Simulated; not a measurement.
Here is an input file for C3H7FSi, SMILES C=C(C)[SiH2]F. Write the same calculation for the Python package.

```yaml
crystal:
  periodic: [false, false, false]
  atoms:
    - { symbol: C, position_ang: [0.2751, 1.5372, -0.2692] }
    - { symbol: C, position_ang: [0.11, 0.2708, 0.0115] }
    - { symbol: C, position_ang: [1.0179, -0.407, 0.9571] }
    - { symbol: Si, position_ang: [-1.1305, -0.8118, -0.7352] }
    - { symbol: F, position_ang: [-2.0928, 0.071, -1.7342] }
    - { symbol: H, position_ang: [-0.4487, 2.0966, -0.9752] }
    - { symbol: H, position_ang: [1.0287, 2.2017, 0.1684] }
    - { symbol: H, position_ang: [0.5439, -0.8056, 1.8198] }
    - { symbol: H, position_ang: [1.6011, -1.2027, 0.5189] }
    - { symbol: H, position_ang: [1.7996, 0.2888, 1.3937] }
    - { symbol: H, position_ang: [-0.5826, -1.9221, -1.4806] }
    - { symbol: H, position_ang: [-2.0448, -1.3721, 0.359] }
basis:
  gaussian:
    orbitals: "6-31G*"
hamiltonian:
  xc: hf
relax:
  f_tol: 0.01
```

`c3h7fsi_opt.py`
```python
"""Minimum-energy structure of C3H7FSi."""

import itertools

import dft
from ase.data import atomic_numbers, covalent_radii
import numpy as np


def main() -> None:
    mol = (
        dft.Crystal.molecule()
        .atom("C", (0.2751, 1.5372, -0.2692))
        .atom("C", (0.11, 0.2708, 0.0115))
        .atom("C", (1.0179, -0.407, 0.9571))
        .atom("Si", (-1.1305, -0.8118, -0.7352))
        .atom("F", (-2.0928, 0.071, -1.7342))
        .atom("H", (-0.4487, 2.0966, -0.9752))
        .atom("H", (1.0287, 2.2017, 0.1684))
        .atom("H", (0.5439, -0.8056, 1.8198))
        .atom("H", (1.6011, -1.2027, 0.5189))
        .atom("H", (1.7996, 0.2888, 1.3937))
        .atom("H", (-0.5826, -1.9221, -1.4806))
        .atom("H", (-2.0448, -1.3721, 0.359))
    )

    base = mol.calculation().basis(gaussian="6-31G*").functional("hf")
    symbols = [site.symbol for site in mol.cartesian_sites]
    start = np.array([site.position_ang for site in mol.cartesian_sites], dtype=float)
    def progress(event):
        if event["event"] == "relax_step":
            row = event["data"]
            print(f"step {row['step']:3d}  E = {row['lagrangian_ev']:.6f} eV  largest force component {row['allowed_force_max_ev_ang']:.4f} eV/A")


    report = base.relax(force_tolerance=0.01).session().plan().execute(on_event=progress).report
    end = np.array(report["positions_ang"])

    for key in ("converged", "free_energy_ev", "reference_energy_ev", "n_frozen", "n_occupied", "n_virtual"):
        print(f"{key:22s} {report[key]}")

    # pairs closer than 1.2 times the sum of covalent radii, before or after
    radius = [covalent_radii[atomic_numbers[s]] for s in symbols]
    span = lambda where, i, j: np.linalg.norm(where[i] - where[j])
    bonded = [(i, j) for i, j in itertools.combinations(range(len(symbols)), 2) if min(span(start, i, j), span(end, i, j)) < 1.2 * (radius[i] + radius[j])]
    print("pair        before    after (A)")
    for i, j in bonded:
        print(f"{symbols[i]}{i}-{symbols[j]}{j}".ljust(10), f"{span(start, i, j):8.4f} {span(end, i, j):8.4f}")


if __name__ == "__main__":
    main()
```

`python c3h7fsi_opt.py` gives:
```text
step   1  E = -13770.647948 eV  largest force component 3.2031 eV/A
step   2  E = -13770.982037 eV  largest force component 1.3597 eV/A
step   3  E = -13771.006161 eV  largest force component 1.1305 eV/A
step   4  E = -13770.694159 eV  largest force component 1.7343 eV/A
step   5  E = -13771.039293 eV  largest force component 0.4673 eV/A
step   6  E = -13771.039892 eV  largest force component 0.9999 eV/A
step   7  E = -13771.055958 eV  largest force component 0.1367 eV/A
step   8  E = -13771.056354 eV  largest force component 0.0992 eV/A
step   9  E = -13771.056934 eV  largest force component 0.0073 eV/A
converged              True
free_energy_ev         -13771.056934309789
reference_energy_ev    -13771.056934309789
n_frozen               0
n_occupied             [24, 24]
n_virtual              [69, 69]
pair        before    after (A)
C0-C1        1.3076   1.3256
C0-H5        1.1555   1.0754
C0-H6        1.0959   1.0789
C1-C2        1.4758   1.5145
C1-Si3       1.8079   1.8684
C2-H7        1.0620   1.0873
C2-H8        1.0795   1.0873
C2-H9        1.1339   1.0845
Si3-F4       1.6442   1.5980
Si3-H10      1.4452   1.4732
Si3-H11      1.5320   1.4733
```

Caveats:
- Total energies depend on the basis set; only differences at equal settings carry meaning.
- The end point is the stationary point reached from this start; no frequency run checks that it is a minimum, and the basis set is modest.
- Timing: 24 s on 1 thread of Arm Neoverse V1, with other jobs on the host, peak memory 0.25 GiB.

(Lines on the test bed's own set-up are left out of the output.)
